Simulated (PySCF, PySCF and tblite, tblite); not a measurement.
# methyl cyclobutanecarboxylate (C₆H₁₀O₂): a path driven as rotation about a bond, and NMR exchange

Aim: the barrier and rate of rotation about a bond in methyl cyclobutanecarboxylate (C₆H₁₀O₂) (`COC(=O)C1CCC1`), and what it does to NMR lines.

Programs: PySCF 2.14.0 with density-fitted response routines of our own, and tblite 0.8.0. All values are computed, except where a source is named. Atoms count from 0 throughout.

### 1 The starting structure

18 atoms, charge 0, multiplicity 1; geometry from: force field or distance geometry start.

Bonds of the start (Å): C0–H10 1.09, C0–H8 1.10, C0–H9 1.09, C0–O1 1.44, C2–C4 1.56, C2–O3 1.23, C4–C5 1.56, C4–C7 1.54, C4–H11 1.10, C5–C6 1.54, C5–H12 1.09, C5–H13 1.10, C6–C7 1.54, C6–H14 1.10, C6–H15 1.11, C7–H16 1.09, C7–H17 1.11, O1–C2 1.36.

### 2 GFN2-xTB relaxation, start minimum

What the job is given:

```
{"job": {"xc": "GFN2-xTB", "basis": "xTB", "kind": "relax"}, "charge": 0, "multiplicity": 1}
C      3.208500     0.097600    -0.278400
O      1.893600    -0.344400    -0.668700
C      0.892100     0.135900     0.120600
O      1.071000     0.908700     1.055300
C     -0.500200    -0.395800    -0.352500
C     -1.625100     0.648700    -0.603400
C     -2.160300     0.323700     0.798200
C     -1.418900    -1.023000     0.714100
H      3.439700    -0.228300     0.741800
H      3.266100     1.188000    -0.360100
H      3.923400    -0.350400    -0.962000
H     -0.379700    -1.060900    -1.225800
H     -2.308700     0.378800    -1.403400
H     -1.291400     1.682700    -0.748100
H     -3.252100     0.270700     0.890800
H     -1.779500     0.981100     1.600700
H     -0.940700    -1.356400     1.636000
H     -2.046500    -1.850300     0.323100
```

Run with:

```
$ OMP_NUM_THREADS=1 python ens_run.py task.json out
```

This one command runs the whole study; its stages follow in the order run.

The program printed:

```text
step      E/eV     max force
  0    -709.22962    2.157
  1    -709.31882    2.108
  2    -709.36991    0.632
  3    -709.40091    0.505
  4    -709.42646    0.362
  5    -709.43874    0.229
  6    -709.44852    0.201
  7    -709.45637    0.291
  8    -709.46443    0.258
  9    -709.47154    0.203
 10    -709.47697    0.170
 11    -709.48059    0.133
 12    -709.48329    0.106
 13    -709.48573    0.108
 14    -709.48783    0.107
 15    -709.48921    0.094
 16    -709.49001    0.070
 17    -709.49061    0.063
 18    -709.49124    0.058
 19    -709.49196    0.077
 20    -709.49274    0.092
 21    -709.49357    0.090
 22    -709.49450    0.075
 23    -709.49540    0.061
 24    -709.49607    0.050
 25    -709.49649    0.046
 26    -709.49681    0.048
 27    -709.49717    0.053
 28    -709.49752    0.053
 29    -709.49779    0.037
 30    -709.49801    0.042
 31    -709.49821    0.041
 32    -709.49841    0.036
 33    -709.49858    0.036
 34    -709.49870    0.036
 35    -709.49882    0.033
 36    -709.49894    0.030
 37    -709.49904    0.022
 38    -709.49913    0.023
 39    -709.49922    0.030
 40    -709.49935    0.036
 41    -709.49956    0.051
 42    -709.49984    0.053
 43    -709.50016    0.047
 44    -709.50052    0.047
 45    -709.50097    0.050
 46    -709.50153    0.061
 47    -709.50215    0.056
 48    -709.50283    0.059
 49    -709.50367    0.089
 50    -709.50468    0.103
 51    -709.50558    0.075
 52    -709.50604    0.073
 53    -709.50592    0.085
 54    -709.50660    0.049
 55    -709.50683    0.054
 56    -709.50745    0.078
 57    -709.50790    0.079
 58    -709.50862    0.109
 59    -709.50936    0.070
 60    -709.50932    0.195
 61    -709.51044    0.049
 62    -709.51099    0.039
 63    -709.51028    0.265
 64    -709.51233    0.046
 65    -709.51283    0.053
 66    -709.50564    0.452
 67    -709.51356    0.056
 68    -709.51413    0.059
 69    -709.51068    0.451
 70    -709.51582    0.060
 71    -709.51687    0.077
 72    -709.51210    0.470
 73    -709.51892    0.086
 74    -709.52006    0.089
 75    -709.51548    0.457
 76    -709.52228    0.072
 77    -709.52337    0.075
 78    -709.52088    0.366
 79    -709.52549    0.059
 80    -709.52640    0.062
 81    -709.52701    0.200
 82    -709.52826    0.054
 83    -709.52868    0.042
 84    -709.52918    0.053
 85    -709.52927    0.029
 86    -709.52932    0.020
 87    -709.52938    0.016
 88    -709.52943    0.011
 89    -709.52945    0.013
 90    -709.52946    0.006
 91    -709.52947    0.008
 92    -709.52948    0.007
 93    -709.52949    0.006
 94    -709.52949    0.005
 95    -709.52950    0.006
 96    -709.52950    0.005
 97    -709.52950    0.005
 98    -709.52951    0.004
 99    -709.52951    0.002
```

The energy fell by 0.300 eV, and the atoms moved 0.59 Å (root mean square).

### 3 Relaxed scan, rotation

What the job is given:

```
{"job": {"xc": "GFN2-xTB", "basis": "xTB", "coordinate": [["t", [3, 2, 1, 0], 0.5], ["t", [4, 2, 1, 0], 0.5]], "kind": "drive"}, "charge": 0, "multiplicity": 1}
C      3.183087    -0.056306    -0.472574
O      1.825846    -0.402464    -0.712829
C      0.920579     0.142771     0.112739
O      1.208893     0.885922     1.014244
C     -0.473284    -0.295650    -0.238782
C     -1.506271     0.842340    -0.383599
C     -2.463409     0.083282     0.544703
C     -1.307562    -0.845945     0.937804
H      3.480564    -0.366878     0.531035
H      3.318795     1.023531    -0.560076
H      3.769230    -0.578147    -1.224433
H     -0.436484    -0.963946    -1.098108
H     -1.855425     1.035863    -1.395153
H     -1.141186     1.766676     0.059215
H     -3.253285    -0.433397     0.003482
H     -2.905841     0.662506     1.351319
H     -0.864932    -0.579377     1.895320
H     -1.508075    -1.914462     0.913588
```

The program printed:

```text
point  coordinate     E/eV
  0    -75.800     -709.48753
  1    -61.300     -709.37178
  2    -46.500     -709.20772
  3    -31.400     -709.03232
  4    -15.800     -708.89301
  5     -0.100     -708.83656
  6     15.600     -708.86905
  7     30.800     -708.94947
  8     45.700     -709.03718
  9     60.600     -709.12509
 10     75.300     -709.17909
 11     90.000     -709.19789
```

The highest point is number 5, 15.0 kcal/mol above the first.

### 4 Nudged elastic band, leg 1

Changed since step 3:

```diff
@@ -1,2 +1,2 @@
-{"job": {"xc": "GFN2-xTB", "basis": "xTB", "coordinate": [["t", [3, 2, 1, 0], 0.5], ["t", [4, 2, 1, 0], 0.5]], "kind": "drive"}, "charge": 0, "multiplicity": 1}
+{"job": {"xc": "GFN2-xTB", "basis": "xTB", "kind": "neb"}, "charge": 0, "multiplicity": 1}
 C      3.183087    -0.056306    -0.472574
```

The program printed:

```text
image   E - E0 / eV
  0       0.0000
  1       0.2239
  2       0.6864
  3       0.5436
  4       0.3419
  5       0.3027
  6       0.2758
```

The highest point is number 2, 15.8 kcal/mol above the first.

### 5 Saddle search, leg 1

What the job is given:

```
{"job": {"xc": "GFN2-xTB", "basis": "xTB", "kind": "saddle"}, "charge": 0, "multiplicity": 1}
C      2.949010    -0.208557    -0.592355
O      1.911060     0.756689    -0.696069
C      0.905152     0.670728     0.244864
O      0.991979     1.206861     1.309517
C     -0.290866    -0.104007    -0.230342
C     -1.534292     0.764158    -0.549269
C     -2.369642    -0.065070     0.435696
C     -1.101063    -0.808348     0.875814
H      2.829399    -0.834366     0.293800
H      3.908767     0.307389    -0.537157
H      2.924852    -0.838644    -1.486091
H     -0.002580    -0.750059    -1.059575
H     -1.849966     0.724440    -1.588863
H     -1.410657     1.802744    -0.252149
H     -3.103195    -0.705926    -0.048505
H     -2.862291     0.507295     1.217436
H     -0.760929    -0.532954     1.871951
H     -1.134738    -1.892373     0.791297
```

The program printed:

```text
step      E/eV     max force
  0    -708.84314   0.0598
  1    -708.84491   0.0969
  2    -708.84836   0.2792
  3    -708.84649   0.0625
  4    -708.85030   0.0797
  5    -708.85459   0.0780
  6    -708.86082   0.0858
  7    -708.86662   0.2308
  8    -708.86364   0.0539
  9    -708.86758   0.0708
 10    -708.87162   0.0942
 11    -708.87560   0.0557
 12    -708.88053   0.0846
 13    -708.88540   0.1050
 14    -708.88970   0.0925
 15    -708.89451   0.0904
 16    -708.89987   0.1518
 17    -708.90269   0.1481
 18    -708.90339   0.0875
 19    -708.89927   0.4084
 20    -708.90429   0.0401
 21    -708.90507   0.0451
 22    -708.90537   0.0443
 23    -708.90550   0.0133
 24    -708.90402   0.1805
 25    -708.90554   0.0051
 26    -708.90558   0.0052
 27    -708.90558   0.0000
lowest wavenumbers (cm-1): -134.7 16.1 59.3 137.0 187.7 209.0
```

Point group C1; 1 imaginary mode, 135i cm⁻¹, carried by C0, O1, O3, H8. It was not shown to link both ends.

### 6 Saddle search, leg 1

What the job is given:

```
{"job": {"xc": "GFN2-xTB", "basis": "xTB", "kind": "saddle"}, "charge": 0, "multiplicity": 1}
C      2.925797    -0.214561    -0.587059
O      1.918356     0.782487    -0.686203
C      0.897376     0.691913     0.239022
O      0.953303     1.268979     1.284324
C     -0.277320    -0.117194    -0.228787
C     -1.521013     0.746168    -0.562380
C     -2.356375    -0.062030     0.438840
C     -1.091890    -0.810505     0.880577
H      2.785111    -0.834950     0.299758
H      3.894304     0.283297    -0.522820
H      2.901114    -0.844373    -1.480784
H      0.024468    -0.768632    -1.048174
H     -1.836488     0.689170    -1.600896
H     -1.394672     1.789370    -0.283692
H     -3.100646    -0.699007    -0.032955
H     -2.836156     0.527976     1.215131
H     -0.749840    -0.534067     1.875163
H     -1.135431    -1.894040     0.800936
```

The program printed:

```text
step      E/eV     max force
  0    -708.83656   0.0372
  1    -708.84208   0.0928
  2    -708.83861   0.0311
  3    -708.84211   0.0381
  4    -708.84573   0.1078
  5    -708.84360   0.0228
  6    -708.84577   0.0251
  7    -708.84803   0.0324
  8    -708.85045   0.0397
  9    -708.85301   0.0485
 10    -708.85571   0.0656
 11    -708.85850   0.0484
 12    -708.86216   0.0573
 13    -708.86616   0.0906
 14    -708.87017   0.0672
 15    -708.87444   0.1348
 16    -708.87256   0.0467
 17    -708.87544   0.0458
 18    -708.87923   0.0577
 19    -708.88312   0.0824
 20    -708.88649   0.0618
 21    -708.89123   0.0637
 22    -708.89513   0.1015
 23    -708.89858   0.1005
 24    -708.90165   0.1394
 25    -708.89875   0.2812
 26    -708.90366   0.0458
 27    -708.90475   0.0758
 28    -708.90535   0.0308
 29    -708.90546   0.0358
 30    -708.90504   0.0761
 31    -708.90555   0.0041
lowest wavenumbers (cm-1): -135.1 17.8 57.6 139.3 188.2 208.2
```

Point group C1; 1 imaginary mode, 135i cm⁻¹, carried by C0, O1, O3, H8. It was not shown to link both ends.

### 7 Shieldings, start: PBE0/pcSseg-1

What the job is given:

```
{"job": {"kind": "nmr", "xc": "PBE0", "basis": "pcSseg-1", "pop": false}, "charge": 0, "multiplicity": 1}
C      3.183087    -0.056306    -0.472574
O      1.825846    -0.402464    -0.712829
C      0.920579     0.142771     0.112739
O      1.208893     0.885922     1.014244
C     -0.473284    -0.295650    -0.238782
C     -1.506271     0.842340    -0.383599
C     -2.463409     0.083282     0.544703
C     -1.307562    -0.845945     0.937804
H      3.480564    -0.366878     0.531035
H      3.318795     1.023531    -0.560076
H      3.769230    -0.578147    -1.224433
H     -0.436484    -0.963946    -1.098108
H     -1.855425     1.035863    -1.395153
H     -1.141186     1.766676     0.059215
H     -3.253285    -0.433397     0.003482
H     -2.905841     0.662506     1.351319
H     -0.864932    -0.579377     1.895320
H     -1.508075    -1.914462     0.913588
```

The program printed:

```text
coarse grid: 14888 points
cycle   1  E = -384.3904038753  dE =  1.239e+00  |g| = 8.754e-01  |ddm| = 3.722e+00
cycle   2  E = -384.0937308160  dE =  2.967e-01  |g| = 1.547e+00  |ddm| = 1.649e+00
cycle   3  E = -384.5239287370  dE = -4.302e-01  |g| = 2.568e-01  |ddm| = 1.197e+00
cycle   4  E = -384.5357043151  dE = -1.178e-02  |g| = 8.299e-02  |ddm| = 2.171e-01
cycle   5  E = -384.5367921170  dE = -1.088e-03  |g| = 2.014e-02  |ddm| = 5.146e-02
cycle   6  E = -384.5368754225  dE = -8.331e-05  |g| = 6.427e-03  |ddm| = 2.027e-02
cycle   7  E = -384.5368842066  dE = -8.784e-06  |g| = 1.250e-03  |ddm| = 5.816e-03
final grid: 143384 points
cycle   8  E = -384.6075508616  dE = -2.909e-05  |g| = 1.488e-02  |ddm| = 3.364e-02
cycle   9  E = -384.6074955178  dE =  5.534e-05  |g| = 2.274e-02  |ddm| = 2.523e-02
cycle  10  E = -384.6075938396  dE = -9.832e-05  |g| = 2.317e-03  |ddm| = 1.568e-02
cycle  11  E = -384.6075948129  dE = -9.733e-07  |g| = 4.702e-04  |ddm| = 1.619e-03
cycle  12  E = -384.6075948478  dE = -3.486e-08  |g| = 1.893e-04  |ddm| = 4.162e-04
cycle  13  E = -384.6075948547  dE = -6.938e-09  |g| = 3.584e-05  |ddm| = 1.436e-04
cycle  14  E = -384.6075948550  dE = -2.475e-10  |g| = 9.794e-06  |ddm| = 3.597e-05
converged SCF energy = -384.6075948550

GIAO shielding tensors (ppm)
atom      isotropic    diamagn.    paramagn.     s11        s22        s33       span
  0 C      133.190     242.538    -109.349    103.857    117.244    178.468     74.610
  1 O      140.087     401.253    -261.167    -37.791    218.698    239.354    277.145
  2 C        1.532     252.816    -251.284   -100.169     36.823     67.941    168.110
  3 O      -79.005     404.150    -483.156   -337.337   -236.407    336.728    674.065
  4 C      148.200     248.104     -99.904    131.732    145.902    166.965     35.233
  5 C      161.111     248.141     -87.030    150.139    154.097    179.096     28.958
  6 C      168.772     253.329     -84.557    157.306    168.319    180.691     23.385
  7 C      161.072     248.388     -87.316    150.115    154.012    179.088     28.973
  8 H       27.833      28.102      -0.269     24.044     25.779     33.674      9.630
  9 H       27.828      28.185      -0.357     24.043     25.777     33.664      9.621
 10 H       28.059      27.465       0.595     24.207     26.461     33.511      9.305
 11 H       28.577      33.137      -4.560     24.436     28.765     32.530      8.094
 12 H       29.615      30.573      -0.958     26.119     26.948     35.777      9.658
 13 H       29.292      31.151      -1.859     26.639     28.383     32.856      6.217
 14 H       29.680      30.204      -0.524     26.839     27.066     35.136      8.297
 15 H       29.828      29.563       0.265     25.990     27.063     36.429     10.439
 16 H       29.298      31.122      -1.825     26.643     28.390     32.860      6.217
 17 H       29.612      30.517      -0.905     26.114     26.953     35.768      9.654
```

Wall time 17 s (1 thread of AMD EPYC 9R45, shared host); peak memory 0.84 GiB.

This run: HOMO -7.90 eV, LUMO 0.26 eV; dipole 1.64 D.

### 8 Shieldings, saddle of leg 1: PBE0/pcSseg-1

What the job is given:

```
{"job": {"kind": "nmr", "xc": "PBE0", "basis": "pcSseg-1", "pop": false}, "charge": 0, "multiplicity": 1}
C      2.864489    -0.057978    -0.729053
O      1.871863     0.889183    -0.390491
C      0.941015     0.481708     0.546351
O      1.050306     0.784422     1.697374
C     -0.232418    -0.241410    -0.048243
C     -1.322857     0.728530    -0.573710
C     -2.371175    -0.013356     0.267334
C     -1.252120    -0.817833     0.945297
H      3.464673    -0.324293     0.146682
H      3.496600     0.424776    -1.471479
H      2.426948    -0.966809    -1.156921
H      0.101743    -0.942025    -0.813695
H     -1.470505     0.711195    -1.650772
H     -1.157682     1.755386    -0.255128
H     -3.039865    -0.628517    -0.331060
H     -2.964746     0.612105     0.929201
H     -1.042750    -0.495653     1.963166
H     -1.363518    -1.899430     0.925147
```

The program printed:

```text
coarse grid: 14888 points
cycle   1  E = -384.3524052690  dE =  1.230e+00  |g| = 9.141e-01  |ddm| = 3.738e+00
cycle   2  E = -384.0037690877  dE =  3.486e-01  |g| = 1.658e+00  |ddm| = 1.799e+00
cycle   3  E = -384.5023258276  dE = -4.986e-01  |g| = 2.389e-01  |ddm| = 1.288e+00
cycle   4  E = -384.5126547097  dE = -1.033e-02  |g| = 8.617e-02  |ddm| = 2.306e-01
cycle   5  E = -384.5138597063  dE = -1.205e-03  |g| = 1.958e-02  |ddm| = 5.989e-02
cycle   6  E = -384.5139361210  dE = -7.641e-05  |g| = 6.614e-03  |ddm| = 1.916e-02
cycle   7  E = -384.5139449109  dE = -8.790e-06  |g| = 1.401e-03  |ddm| = 5.702e-03
final grid: 143384 points
cycle   8  E = -384.5848781150  dE = -2.351e-05  |g| = 1.566e-02  |ddm| = 3.212e-02
cycle   9  E = -384.5847975878  dE =  8.053e-05  |g| = 2.593e-02  |ddm| = 2.786e-02
cycle  10  E = -384.5849248140  dE = -1.272e-04  |g| = 3.252e-03  |ddm| = 1.824e-02
cycle  11  E = -384.5849267704  dE = -1.956e-06  |g| = 4.084e-04  |ddm| = 2.192e-03
cycle  12  E = -384.5849267973  dE = -2.681e-08  |g| = 1.708e-04  |ddm| = 4.523e-04
cycle  13  E = -384.5849268030  dE = -5.745e-09  |g| = 3.285e-05  |ddm| = 1.389e-04
cycle  14  E = -384.5849268032  dE = -2.113e-10  |g| = 1.045e-05  |ddm| = 3.679e-05
converged SCF energy = -384.5849268032

GIAO shielding tensors (ppm)
atom      isotropic    diamagn.    paramagn.     s11        s22        s33       span
  0 C      129.362     243.445    -114.083     97.419    107.785    182.884     85.465
  1 O      196.121     403.075    -206.954     99.653    173.628    315.082    215.429
  2 C       -3.677     250.568    -254.245   -116.586     43.651     61.903    178.489
  3 O     -178.869     402.557    -581.426   -510.982   -327.114    301.488    812.470
  4 C      151.570     250.778     -99.208    130.563    155.855    168.291     37.728
  5 C      159.035     247.966     -88.931    142.447    152.477    182.181     39.734
  6 C      170.028     252.133     -82.106    159.106    167.967    183.010     23.904
  7 C      165.362     249.314     -83.952    153.300    161.490    181.296     27.996
  8 H       28.080      27.817       0.263     23.984     26.042     34.214     10.230
  9 H       27.656      27.485       0.172     24.442     25.264     33.263      8.821
 10 H       28.107      30.101      -1.994     23.816     27.368     33.136      9.320
 11 H       28.495      33.449      -4.954     24.447     28.442     32.596      8.149
 12 H       29.303      30.699      -1.396     25.663     27.400     34.846      9.183
 13 H       29.600      30.954      -1.354     26.391     28.737     33.673      7.282
 14 H       29.655      29.960      -0.305     26.650     27.118     35.197      8.546
 15 H       29.795      29.462       0.333     26.200     26.818     36.368     10.168
 16 H       28.793      31.264      -2.471     25.782     27.527     33.069      7.288
 17 H       29.790      30.675      -0.885     26.448     26.868     36.054      9.607
```

Run time: 17 s. Hardware: 1 thread of AMD EPYC 9R45, shared host; peak memory 0.84 GiB.

This run: HOMO -7.88 eV, LUMO -0.27 eV; dipole 3.16 D.

### 9 Shieldings, end: PBE0/pcSseg-1

What the job is given:

```
{"job": {"kind": "nmr", "xc": "PBE0", "basis": "pcSseg-1", "pop": false}, "charge": 0, "multiplicity": 1}
C      2.515615    -0.546930    -0.199260
O      2.152658     0.752197     0.218857
C      0.882719     1.195027     0.158652
O      0.649091     2.315765     0.520684
C     -0.180047     0.240265    -0.337784
C     -1.599085     0.829862    -0.379953
C     -2.105281    -0.317514     0.506581
C     -0.660086    -0.796977     0.706697
H      1.954988    -1.316239     0.334781
H      3.574582    -0.642058     0.036076
H      2.376698    -0.672642    -1.276484
H      0.133288    -0.211983    -1.279995
H     -2.045638     0.897614    -1.368954
H     -1.640017     1.805463     0.099493
H     -2.723941    -1.035921    -0.027121
H     -2.622224    -0.013044     1.413076
H     -0.276763    -0.601298     1.706965
H     -0.473881    -1.838774     0.449720
```

The program printed:

```text
coarse grid: 14888 points
cycle   1  E = -384.3603834564  dE =  1.262e+00  |g| = 9.132e-01  |ddm| = 3.746e+00
cycle   2  E = -383.9751660020  dE =  3.852e-01  |g| = 1.701e+00  |ddm| = 1.960e+00
cycle   3  E = -384.5082042893  dE = -5.330e-01  |g| = 2.675e-01  |ddm| = 1.465e+00
cycle   4  E = -384.5210805058  dE = -1.288e-02  |g| = 9.158e-02  |ddm| = 2.395e-01
cycle   5  E = -384.5223967248  dE = -1.316e-03  |g| = 2.348e-02  |ddm| = 6.107e-02
cycle   6  E = -384.5225124153  dE = -1.157e-04  |g| = 6.912e-03  |ddm| = 2.263e-02
cycle   7  E = -384.5225219122  dE = -9.497e-06  |g| = 1.531e-03  |ddm| = 5.949e-03
final grid: 143384 points
cycle   8  E = -384.5941859184  dE = -4.225e-05  |g| = 1.560e-02  |ddm| = 4.019e-02
cycle   9  E = -384.5941131769  dE =  7.274e-05  |g| = 2.496e-02  |ddm| = 2.880e-02
cycle  10  E = -384.5942334489  dE = -1.203e-04  |g| = 3.058e-03  |ddm| = 1.851e-02
cycle  11  E = -384.5942351816  dE = -1.733e-06  |g| = 5.095e-04  |ddm| = 2.187e-03
cycle  12  E = -384.5942352214  dE = -3.989e-08  |g| = 2.192e-04  |ddm| = 5.070e-04
cycle  13  E = -384.5942352307  dE = -9.271e-09  |g| = 4.165e-05  |ddm| = 1.706e-04
cycle  14  E = -384.5942352311  dE = -3.464e-10  |g| = 1.173e-05  |ddm| = 4.380e-05
converged SCF energy = -384.5942352311

GIAO shielding tensors (ppm)
atom      isotropic    diamagn.    paramagn.     s11        s22        s33       span
  0 C      132.520     246.834    -114.314    108.270    109.238    180.051     71.780
  1 O      153.077     395.641    -242.565    -59.109    244.713    273.626    332.736
  2 C        7.051     249.050    -241.999    -91.206     48.221     64.138    155.344
  3 O     -119.038     400.988    -520.026   -422.653   -233.840    299.380    722.033
  4 C      152.516     255.046    -102.530    137.122    156.177    164.249     27.127
  5 C      164.698     248.748     -84.050    150.983    160.231    182.880     31.897
  6 C      169.899     251.204     -81.304    159.128    167.020    183.551     24.423
  7 C      161.172     248.717     -87.546    145.766    155.822    181.927     36.162
  8 H       28.143      31.364      -3.222     23.996     28.698     31.734      7.738
  9 H       27.646      27.594       0.052     23.517     26.019     33.402      9.885
 10 H       27.956      30.125      -2.169     24.691     26.222     32.956      8.265
 11 H       28.666      34.216      -5.550     24.725     28.976     32.298      7.572
 12 H       29.646      30.375      -0.729     26.294     26.579     36.065      9.771
 13 H       28.485      30.984      -2.499     25.204     27.360     32.891      7.687
 14 H       29.624      30.172      -0.548     26.505     27.136     35.231      8.726
 15 H       29.738      29.672       0.065     26.212     26.713     36.288     10.077
 16 H       29.692      31.547      -1.855     26.254     28.971     33.850      7.596
 17 H       29.356      31.503      -2.147     25.506     28.153     34.409      8.903
```

Run time: 16 s. Hardware: 1 thread of AMD EPYC 9R45, shared host; peak memory 0.84 GiB.

This run: HOMO -7.71 eV, LUMO 0.29 eV; dipole 4.50 D.

[end of part 1 of 2]
